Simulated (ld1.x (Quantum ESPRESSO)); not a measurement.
# Pseudopotential generation for Co: PAW, PBE

Task: generate the file, and judge it by its errors in other configurations, its logarithmic derivatives, its ghosts and its cutoff.

Program: ld1.x (Quantum ESPRESSO) 7.5. Reference atom: PBE, scalar-relativistic, spherical and spin-unpolarised. All values are calculated.

### 1 The atom and the settings

The settings as typed:

```
element                 : cobalt (Co, Z = 27)
type                    : PAW
frozen core             : [Ne]
valence charge          : 17
reference configuration : 3s2 3p6 3d7 4s2 4p0
partial waves           : 3s (bound): rcut 1.35, rcutus 1.55 bohr; 4s (bound): rcut 1.35, rcutus 1.55 bohr; 3p (bound): rcut 1.15, rcutus 1.40 bohr; 4p (bound, empty): rcut 1.15, rcutus 1.40 bohr; 3d (bound): rcut 1.20, rcutus 1.60 bohr; 3d channel at 1.25 Ry: rcut 1.20, rcutus 1.60 bohr
local potential         : all-electron potential smoothed inside 1.45 bohr (lloc = -1)
core correction         : Bessel-smoothed model core inside 0.90 bohr
augmentation charge     : BESSEL, radius 1.05 bohr
```

An earlier all-electron run gives the scale for the radii.

All-electron outer shells of the reference configuration (PBE, scalar-relativistic, ld1.x):

```json
{"shell": "2s", "level (eV)": "-899.00", "outermost node (bohr)": "0.08", "outermost maximum (bohr)": "0.21"}
{"shell": "2p", "level (eV)": "-769.94", "outermost node (bohr)": "–", "outermost maximum (bohr)": "0.17"}
{"shell": "3s", "level (eV)": "-102.40", "outermost node (bohr)": "0.31", "outermost maximum (bohr)": "0.66"}
{"shell": "3p", "level (eV)": "-65.64", "outermost node (bohr)": "0.28", "outermost maximum (bohr)": "0.68"}
{"shell": "3d", "level (eV)": "-8.20", "outermost node (bohr)": "–", "outermost maximum (bohr)": "0.66"}
{"shell": "4s", "level (eV)": "-5.47", "outermost node (bohr)": "0.96", "outermost maximum (bohr)": "2.32"}
{"shell": "4p", "level (eV)": "-1.28", "outermost node (bohr)": "1.05", "outermost maximum (bohr)": "3.25"}
```

### 2 Generating the potential

Co.in reads:

```
 &input
   title='Co', zed=27., rel=1, dft='PBE', iswitch=3,
   config='[Ar] 3d7 4s2 4p0',
   nld=3, rlderiv=1.75, eminld=-10.0, emaxld=5.0, deld=0.04
 /
 &inputp
   pseudotype=3, lpaw=.true., tm=.true., lloc=-1, rcloc=1.45,
   nlcc=.true., new_core_ps=.true., rcore=0.90,
   which_augfun='BESSEL', rmatch_augfun=1.05,
   file_pseudopw='Co.UPF', file_wfcaegen='ae.wfc', file_wfcncgen='nc.wfc', file_beta='beta', file_chi='chi', file_wfcusgen='us.wfc'
 /
6
3S  1  0   2.00   0.00  1.35  1.55  0.0
4S  2  0   2.00   0.00  1.35  1.55  0.0
3P  2  1   6.00   0.00  1.15  1.40  0.0
4P  3  1   0.00   0.00  1.15  1.40  0.0
3D  3  2   7.00   0.00  1.20  1.60  0.0
3D  3  2   0.00   1.25  1.20  1.60  0.0
 &test
   configts(1)='3s2 3p6 3d7 4s2 4p0'
 /
```

Started as:

```console
$ ld1.x < Co.in > Co.out
```

The output, Co.out (without the banner and most projector matrices):

```text
     Program LD1 v.7.5
     --------------------------- All-electron run ----------------------------

     Co
     scalar relativistic calculation

     atomic number is 27.00
     dft =PBE   lsd =0 sic =0 latt =0  beta=0.20 tr2=1.0E-14
     Exchange-correlation= PBE
                           (   1   4   3   4   0   0   0)
     mesh =1193 r(mesh) =  99.89935 a.u. xmin = -7.00 dx = 0.01250
     1 Ry =  13.60569312 eV, c = 137.03599908

     n l     nl                  e(Ry)          e(Ha)          e(eV)
     1 0     1S 1( 2.00)      -558.0826      -279.0413     -7593.1006
     2 0     2S 1( 2.00)       -66.0755       -33.0378      -899.0036
     2 1     2P 1( 6.00)       -56.5897       -28.2948      -769.9416
     3 0     3S 1( 2.00)        -7.5266        -3.7633      -102.4044
     3 1     3P 1( 6.00)        -4.8242        -2.4121       -65.6364
     3 2     3D 1( 7.00)        -0.6030        -0.3015        -8.2040
     4 0     4S 1( 2.00)        -0.4020        -0.2010        -5.4697
     4 1     4P 1( 0.00)        -0.0938        -0.0469        -1.2766

     final scf error:  8.6E-15 reached in  32 iterations

     Etot =   -2786.294851 Ry,   -1393.147426 Ha,  -37909.472698 eV

     Ekin =    2822.267919 Ry,    1411.133959 Ha,   38398.911213 eV
     Encl =   -6674.713191 Ry,   -3337.356595 Ha,  -90814.099355 eV
     Eh   =    1184.776043 Ry,     592.388022 Ha,   16119.699266 eV
     Exc  =    -118.625623 Ry,     -59.312811 Ha,   -1613.983821 eV

     normalization and overlap integrals

     s(1S/1S) =  1.000000  <r> =   0.0562  <r2> =    0.0042  r(max) =   0.0366
     s(2S/2S) =  1.000000  <r> =   0.2555  <r2> =    0.0770  r(max) =   0.2131
     s(2P/2P) =  1.000000  <r> =   0.2250  <r2> =    0.0622  r(max) =   0.1723
     s(3S/3S) =  1.000000  <r> =   0.7736  <r2> =    0.6913  r(max) =   0.6648
     s(3P/3P) =  1.000000  <r> =   0.8160  <r2> =    0.7864  r(max) =   0.6816
     s(3D/3D) =  1.000000  <r> =   1.0711  <r2> =    1.5569  r(max) =   0.6648
     s(4S/4S) =  1.000000  <r> =   2.8937  <r2> =    9.7888  r(max) =   2.3202
     s(4P/4P) =  1.000000  <r> =   4.4224  <r2> =   23.7598  r(max) =   3.2517

     ------------------------ End of All-electron run ------------------------

     --------------------- Generating PAW atomic setup --------------------

      Generating local potential from pseudized AE potential:
      Matching radius rcloc =   1.4500

      Local pseudo, rcloc= 1.461 Estimated cut-off energy=    11.64 Ry

      Computing core charge for nlcc:

       r > 0.91 : true rho core
      Core charge pseudized with two Bessel functions
      Integrated core pseudo-charge :   0.11
      Wfc-us  3S rcutus= 1.536  Estimated cut-off energy=    23.91 Ry
      Wfc-us  4S rcutus= 1.536  Estimated cut-off energy=    49.38 Ry
      Wfc-us  3P rcutus= 1.390  Estimated cut-off energy=    43.83 Ry
      Wfc-us  4P rcutus= 1.390  Estimated cut-off energy=    82.31 Ry
      Wfc-us  3D rcutus= 1.615  Estimated cut-off energy=    44.77 Ry
      Wfc-us  3D rcutus= 1.615  Estimated cut-off energy=    79.79 Ry

     Required augmentation: BESSEL   radius:    1.050000
     Suggested rho cutoff for augmentation:  89.09 Ry

     Estimated PAW energy = -376.116638 Ryd

     The PAW screened D coefficients
    -2.03761     2.00284     0.00000     0.00000     0.00000     0.00000
     2.00284     0.84708     0.00000     0.00000     0.00000     0.00000
     0.00000     0.00000    -4.00710    -0.42954     0.00000     0.00000
     0.00000     0.00000    -0.42954    -0.37623     0.00000     0.00000
     0.00000     0.00000     0.00000     0.00000    -1.51581    -1.19292
     0.00000     0.00000     0.00000     0.00000    -1.19292    -3.16431

     The PAW descreened D coefficients (US)
     1.73777    -1.08639     0.00000     0.00000     0.00000     0.00000
    -1.08639    -1.86317     0.00000     0.00000     0.00000     0.00000
     0.00000     0.00000     1.07531    -1.08302     0.00000     0.00000
     0.00000     0.00000    -1.08302    -0.88676     0.00000     0.00000
     0.00000     0.00000     0.00000     0.00000     5.92081     0.60563
     0.00000     0.00000     0.00000     0.00000     0.60563    -4.95541

     ------------------- End of pseudopotential generation -------------------

     [... the all-electron block is printed once more ...]


     Computing logarithmic derivative in   1.75143
     Computing logarithmic derivative in   1.75143
     Computing the partial wave expansion
     R is outside the sphere for l=    0 j= 0.00
     R is outside the sphere for l=    0 j= 0.00
     R is outside the sphere for l=    1 j= 0.00
     R is outside the sphere for l=    1 j= 0.00
     R is outside the sphere for l=    2 j= 0.00
     R is outside the sphere for l=    2 j= 0.00

     ---------------------- Testing the pseudopotential ----------------------

     Co
     scalar relativistic calculation

     atomic number is 27.00   valence charge is 17.00
     dft = SLA  PW   PBX  PBC   lsd =0 sic =0 latt =0  beta=0.20 tr2=1.0E-14
     mesh =1193 r(mesh) =  99.89935 xmin = -7.00 dx = 0.01250

     n l     nl             e AE (Ry)        e PS (Ry)    De AE-PS (Ry)
     1 0     3S   1( 2.00)       -7.52658       -7.52657       -0.00002
     2 1     3P   1( 6.00)       -4.82419       -4.82416       -0.00002
     3 2     3D   1( 7.00)       -0.60298       -0.60296       -0.00002
     2 0     4S   1( 2.00)       -0.40202       -0.40202        0.00000
     3 1     4P   1( 0.00)       -0.09383       -0.09383       -0.00001

     eps = 2.6E-15  iter =  7

     Etot =   -2786.294851 Ry,   -1393.147426 Ha,  -37909.472698 eV
     Etotps =  -376.116497 Ry,    -188.058249 Ha,   -5117.325638 eV

     Ekin =     327.567337 Ry,     163.783669 Ha,    4456.780669 eV
     Encl =    -836.230127 Ry,    -418.115063 Ha,  -11377.490487 eV
     Ehrt =     251.171990 Ry,     125.585995 Ha,    3417.369011 eV
     Ecxc =    -118.625697 Ry,     -59.312849 Ha,   -1613.984830 eV
     (Ecc =      -0.091785 Ry,      -0.045892 Ha,      -1.248798 eV)

     ---------------------- End of pseudopotential test ----------------------
```

It took 2.1 s on 1 thread of Neoverse-V1, shared host. This counts the later configuration tests of the new file too.

All-electron and pseudo partial waves u(r) = r·R(r), from the program's wave files:

| r (bohr) | 3s AE | 3s PS |
| --- | --- | --- |
| 0.080 | -0.0815 | 0.2018 |
| 0.160 | -0.6634 | 0.3953 |
| 0.240 | -0.4764 | 0.5730 |
| 0.320 | 0.0481 | 0.7281 |
| 0.400 | 0.5709 | 0.8551 |
| 0.480 | 0.9551 | 0.9505 |
| 0.560 | 1.1780 | 1.0122 |
| 0.640 | 1.2653 | 1.0404 |
| 0.720 | 1.2552 | 1.0367 |
| 0.800 | 1.1836 | 1.0046 |
| 0.880 | 1.0780 | 0.9488 |
| 0.960 | 0.9579 | 0.8748 |
| 1.040 | 0.8358 | 0.7887 |
| 1.120 | 0.7192 | 0.6964 |
| 1.200 | 0.6124 | 0.6035 |
| 1.280 | 0.5170 | 0.5146 |
| 1.360 | 0.4335 | 0.4333 |
| 1.440 | 0.3615 | 0.3616 |
| 1.520 | 0.3002 | 0.3002 |
| 1.600 | 0.2483 | 0.2483 |
| 1.680 | 0.2047 | 0.2047 |
| 1.760 | 0.1684 | 0.1684 |
| 1.840 | 0.1382 | 0.1382 |
| 1.920 | 0.1132 | 0.1132 |
| 2.000 | 0.0925 | 0.0925 |
| 2.080 | 0.0756 | 0.0756 |

### 3 Transferability test

Co.test.in reads:

```
 &input
   title='Co', zed=27., rel=1, dft='PBE', iswitch=2,
   config='[Ar] 3d7 4s2 4p0'
 /
 &test
   file_pseudo='Co.UPF', nconf=8,
   configts(1)='3s2 3p6 3d7 4s2 4p0',
   configts(2)='3s2 3p6 3d7 4s1 4p0',
   configts(3)='3s2 3p6 3d7 4s0 4p0',
   configts(4)='3s2 3p6 3d6 4s0 4p0',
   configts(5)='3s2 3p6 3d6 4s2 4p1',
   configts(6)='3s2 3p6 3d7 4s1.5 4p0',
   configts(7)='3s2 3p6 3d8 4s1 4p0',
   configts(8)='3s2 3p6 3d7 4s0 4p1'
 /
```

Started as:

```console
$ ld1.x < Co.test.in > Co.test.out
```

Co.test.out, the pseudopotential blocks, each with the warnings that came before it:

```text
     ---------------------- Testing the pseudopotential ----------------------

     Co
     scalar relativistic calculation

     atomic number is 27.00   valence charge is 17.00
     dft =SLA  PW   PBX  PBC   lsd =0 sic =0 latt =0  beta=0.20 tr2=1.0E-14
     mesh =1193 r(mesh) =  99.89935 xmin = -7.00 dx = 0.01250

     n l     nl             e AE (Ry)        e PS (Ry)    De AE-PS (Ry)
     1 0     3S   1( 2.00)       -7.52658       -7.52657       -0.00002
     2 1     3P   1( 6.00)       -4.82419       -4.82416       -0.00002
     3 2     3D   1( 7.00)       -0.60298       -0.60296       -0.00002
     2 0     4S   1( 2.00)       -0.40202       -0.40202        0.00000
     3 1     4P   1( 0.00)       -0.09383       -0.09383       -0.00001

     eps = 2.6E-15  iter =  7

     Etot =   -2786.294851 Ry,   -1393.147426 Ha,  -37909.472698 eV
     Etotps =  -376.116497 Ry,    -188.058249 Ha,   -5117.325638 eV

     Ekin =     327.567337 Ry,     163.783669 Ha,    4456.780669 eV
     Encl =    -836.230127 Ry,    -418.115063 Ha,  -11377.490487 eV
     Ehrt =     251.171990 Ry,     125.585995 Ha,    3417.369011 eV
     Ecxc =    -118.625697 Ry,     -59.312849 Ha,   -1613.984830 eV
     (Ecc =      -0.091785 Ry,      -0.045892 Ha,      -1.248798 eV)

     ---------------------- End of pseudopotential test ----------------------

     ---------------------- Testing the pseudopotential ----------------------

     Co
     [...]
     n l     nl             e AE (Ry)        e PS (Ry)    De AE-PS (Ry)
     1 0     3S   1( 2.00)       -8.17488       -8.17398       -0.00090
     2 1     3P   1( 6.00)       -5.47350       -5.47262       -0.00088
     3 2     3D   1( 7.00)       -1.24646       -1.24583       -0.00063
     2 0     4S   1( 1.00)       -0.93803       -0.93811        0.00008
     3 1     4P   1( 0.00)       -0.54886       -0.54881       -0.00005

     eps = 7.6E-15  iter = 16

     Etot =   -2785.631149 Ry,   -1392.815574 Ha,  -37900.442564 eV
     Etotps =  -375.452712 Ry,    -187.726356 Ha,   -5108.294375 eV
     dEtot_ae =       0.663703 Ry
     dEtot_ps =       0.663786 Ry,   Delta E=      -0.000083 Ry

     [...]
     ---------------------- End of pseudopotential test ----------------------

     ---------------------- Testing the pseudopotential ----------------------

     Co
     [...]
     n l     nl             e AE (Ry)        e PS (Ry)    De AE-PS (Ry)
     1 0     3S   1( 2.00)       -8.92863       -8.92871        0.00008
     2 1     3P   1( 6.00)       -6.22769       -6.22757       -0.00012
     3 2     3D   1( 7.00)       -1.98916       -1.98962        0.00046
     2 0     4S   1( 0.00)       -1.53869       -1.53985        0.00116
     3 1     4P   1( 0.00)       -1.07841       -1.07859        0.00018

     eps = 3.2E-15  iter = 14

     Etot =   -2784.397424 Ry,   -1392.198712 Ha,  -37883.656885 eV
     Etotps =  -374.218412 Ry,    -187.109206 Ha,   -5091.500871 eV
     dEtot_ae =       1.897427 Ry
     dEtot_ps =       1.898085 Ry,   Delta E=      -0.000658 Ry

     [...]
     ---------------------- End of pseudopotential test ----------------------

     BEWARE! Errors in PS-KS equations
     Warning: n=1, l=0 expected 0 nodes, found 1
     Warning: n=2, l=0 expected 1 nodes, found 4
     Warning: n=2, l=1 expected 0 nodes, found 1
     ---------------------- Testing the pseudopotential ----------------------

     Co
     [...]
     n l     nl             e AE (Ry)        e PS (Ry)    De AE-PS (Ry)
     1 0     3S   1( 2.00)      -10.34477      -12.96386        2.61910  !
     2 1     3P   1( 6.00)       -7.62638      -10.11731        2.49093  !
     3 2     3D   1( 6.00)       -3.31966       -3.31966        0.00000
     2 0     4S   1( 0.00)       -2.38146       -2.38146        0.00000
     3 1     4P   1( 0.00)       -1.82341       -1.82341        0.00000

     eps = 2.4E-23  iter =  6

     Etot =   -2781.761040 Ry,   -1390.880520 Ha,  -37847.787048 eV
     Etotps =  -190.452598 Ry,     -95.226299 Ha,   -2591.239598 eV
     dEtot_ae =       4.533812 Ry
     dEtot_ps =     185.663899 Ry,   Delta E=    -181.130088 Ry

     [...]
     ---------------------- End of pseudopotential test ----------------------

     ---------------------- Testing the pseudopotential ----------------------

     Co
     [...]
     n l     nl             e AE (Ry)        e PS (Ry)    De AE-PS (Ry)
     1 0     3S   1( 2.00)       -8.11163       -8.09995       -0.01168  !
     2 1     3P   1( 6.00)       -5.39507       -5.38484       -0.01023  !
     3 2     3D   1( 6.00)       -1.11526       -1.10580       -0.00946  !
     2 0     4S   1( 2.00)       -0.57203       -0.57200       -0.00003
     3 1     4P   1( 1.00)       -0.19286       -0.19233       -0.00053

     eps = 3.7E-16  iter = 22

     Etot =   -2785.584838 Ry,   -1392.792419 Ha,  -37899.812478 eV
     Etotps =  -375.410282 Ry,    -187.705141 Ha,   -5107.717092 eV
     dEtot_ae =       0.710013 Ry
     dEtot_ps =       0.706215 Ry,   Delta E=       0.003798 Ry

     [...]
     ---------------------- End of pseudopotential test ----------------------

     ---------------------- Testing the pseudopotential ----------------------

     Co
     [...]
     n l     nl             e AE (Ry)        e PS (Ry)    De AE-PS (Ry)
     1 0     3S   1( 2.00)       -7.83604       -7.83553       -0.00051
     2 1     3P   1( 6.00)       -5.13418       -5.13369       -0.00049
     3 2     3D   1( 7.00)       -0.91071       -0.91033       -0.00038
     2 0     4S   1( 1.50)       -0.66067       -0.66067        0.00000
     3 1     4P   1( 0.00)       -0.30907       -0.30904       -0.00003

     eps = 7.8E-15  iter = 10

     Etot =   -2786.030079 Ry,   -1393.015039 Ha,  -37905.870282 eV
     Etotps =  -375.851702 Ry,    -187.925851 Ha,   -5113.722920 eV
     dEtot_ae =       0.264773 Ry
     dEtot_ps =       0.264795 Ry,   Delta E=      -0.000022 Ry

     [...]
     ---------------------- End of pseudopotential test ----------------------

     ---------------------- Testing the pseudopotential ----------------------

     Co
     [...]
     n l     nl             e AE (Ry)        e PS (Ry)    De AE-PS (Ry)
     1 0     3S   1( 2.00)       -7.17384       -7.17507        0.00123
     2 1     3P   1( 6.00)       -4.48142       -4.48248        0.00106
     3 2     3D   1( 8.00)       -0.31141       -0.31220        0.00079
     2 0     4S   1( 1.00)       -0.32150       -0.32219        0.00068
     3 1     4P   1( 0.00)       -0.05948       -0.05937       -0.00011

     eps = 8.0E-15  iter = 29

     Etot =   -2786.383253 Ry,   -1393.191627 Ha,  -37910.675469 eV
     Etotps =  -376.205348 Ry,    -188.102674 Ha,   -5118.534520 eV
     dEtot_ae =      -0.088402 Ry
     dEtot_ps =      -0.088851 Ry,   Delta E=       0.000449 Ry

     [...]
     ---------------------- End of pseudopotential test ----------------------

     ---------------------- Testing the pseudopotential ----------------------

     Co
     [...]
     n l     nl             e AE (Ry)        e PS (Ry)    De AE-PS (Ry)
     1 0     3S   1( 2.00)       -8.29043       -8.29027       -0.00016
     2 1     3P   1( 6.00)       -5.58906       -5.58873       -0.00032
     3 2     3D   1( 7.00)       -1.35700       -1.35729        0.00028
     2 0     4S   1( 0.00)       -1.00643       -1.00714        0.00070
     3 1     4P   1( 1.00)       -0.60637       -0.60641        0.00004

     eps = 8.1E-15  iter = 13

     Etot =   -2785.236570 Ry,   -1392.618285 Ha,  -37895.074046 eV
     Etotps =  -375.057739 Ry,    -187.528869 Ha,   -5102.920499 eV
     dEtot_ae =       1.058281 Ry
     dEtot_ps =       1.058758 Ry,   Delta E=      -0.000477 Ry

     [...]
     ---------------------- End of pseudopotential test ----------------------
```

1 test gave no usable energy difference (3s2 3p6 3d6 4s0 4p0).

Excitation and ionisation energies from 3s2 3p6 3d7 4s2 4p0, with the error of the potential.

```tsv
valence configuration	charge	ΔE all-electron (eV)	error AE − PS (meV)
3s2 3p6 3d7 4s1 4p0	+1	9.030	-1.1
3s2 3p6 3d7 4s0 4p0	+2	25.816	-9.0
3s2 3p6 3d6 4s2 4p1	0	9.660	+52
3s2 3p6 3d7 4s1.5 4p0	+0.5	3.602	-0.3
3s2 3p6 3d8 4s1 4p0	0	-1.203	+6.1
3s2 3p6 3d7 4s0 4p1	+1	14.399	-6.5
```

### 4 Does it scatter like the atom?

Taken from the files of the generation run. The phase is arctan(r·u′/u) with u = r·R, unwrapped, with energies in Ry. A pole is an energy at which the radial function vanishes at the test radius. The pseudo phase is shifted by a multiple of π to meet the all-electron one at the reference energy. Levels narrower than the energy grid can be missing from the poles. Left out: s, where the overlap operator is not positive , so their phases aren't trusted. The last column is the largest difference on the grid between −1 and +1 Ry.

```tsv
channel	radius (bohr)	reference (Ry)	poles AE	poles PS	window around the reference with phases within 0.05 rad (Ry)	largest difference near zero (rad)
p	1.75	-0.09	-4.57	-4.57	the whole range	0.000
d	1.75	-0.60	0.03	0.03	the whole range	0.000
```

Phases (rad) along the scan:

| E (Ry) | p AE | p PS | d AE | d PS |
| --- | --- | --- | --- | --- |
| -10.00 | 1.373 | 1.373 | 1.392 | 1.392 |
| -9.52 | 1.367 | 1.366 | 1.388 | 1.387 |
| -9.04 | 1.359 | 1.359 | 1.383 | 1.383 |
| -8.56 | 1.350 | 1.350 | 1.378 | 1.377 |
| -8.08 | 1.340 | 1.339 | 1.372 | 1.372 |
| -7.60 | 1.327 | 1.327 | 1.366 | 1.366 |
| -7.12 | 1.310 | 1.310 | 1.359 | 1.359 |
| -6.64 | 1.287 | 1.287 | 1.351 | 1.351 |
| -6.16 | 1.249 | 1.249 | 1.343 | 1.343 |
| -5.68 | 1.166 | 1.166 | 1.333 | 1.333 |
| -5.20 | 0.739 | 0.738 | 1.322 | 1.322 |
| -4.72 | -1.451 | -1.451 | 1.309 | 1.308 |
| -4.24 | -1.680 | -1.680 | 1.293 | 1.293 |
| -3.76 | -1.749 | -1.749 | 1.273 | 1.273 |
| -3.28 | -1.790 | -1.790 | 1.248 | 1.248 |
| -2.80 | -1.822 | -1.822 | 1.214 | 1.213 |
| -2.32 | -1.853 | -1.853 | 1.162 | 1.161 |
| -1.84 | -1.885 | -1.885 | 1.070 | 1.070 |
| -1.36 | -1.921 | -1.921 | 0.851 | 0.851 |
| -0.88 | -1.965 | -1.965 | -0.072 | -0.072 |
| -0.40 | -2.020 | -2.020 | -1.297 | -1.297 |
| 0.08 | -2.093 | -2.093 | -1.591 | -1.590 |
| 0.56 | -2.196 | -2.196 | -1.711 | -1.711 |
| 1.04 | -2.347 | -2.348 | -1.789 | -1.789 |
| 1.52 | -2.582 | -2.586 | -1.857 | -1.857 |
| 2.00 | -2.943 | -2.951 | -1.927 | -1.927 |
| 2.48 | -3.399 | -3.414 | -2.011 | -2.011 |
| 2.96 | -3.803 | -3.821 | -2.124 | -2.125 |
| 3.44 | -4.078 | -4.095 | -2.292 | -2.294 |
| 3.92 | -4.253 | -4.269 | -2.564 | -2.569 |
| 4.40 | -4.369 | -4.384 | -2.997 | -3.006 |
| 4.88 | -4.450 | -4.464 | -3.519 | -3.530 |

### 5 Cutoff and ghost test in a Bessel basis

This step uses the generator's waves and projectors in a separate script. Basis: spherical Bessel functions vanishing at 20 bohr, q² up to the cutoff; potential fixed at the reference.

No cutoffs are read. The overlap operator is not positive in s (lowest eigenvalue -0.553), so the test is not defined there. The ghost test is not conclusive.

### 6 Summary of results

| quantity | value |
| --- | --- |
| cutoffs | not determined |
| bound ghosts | not determined |
| largest test error (AE − PS) | +52 meV, for 3s2 3p6 3d6 4s2 4p1 (1 test unsolved) |
| largest phase difference near zero energy, channels read | 0.000 rad |
| lowest eigenvalue of the overlap (Bessel basis) | -0.553 (s) |

**Reading.** The overlap operator is not positive definite in s, so a plane-wave run would break down once the basis is large enough. The worst unpolarised test, 3s2 3p6 3d6 4s2 4p1, is off by 52 meV on 9.7 eV; by total energies transferability rates as fair where solved. Of the tests 1 gave no usable energy difference, which is a warning in itself. No cutoffs are read. Ghosts could not be judged. Near zero energy the phases of the channels with partial waves that could be evaluated agree within 0.001 rad. These are tests on the free atom; a crystal test is still owed.
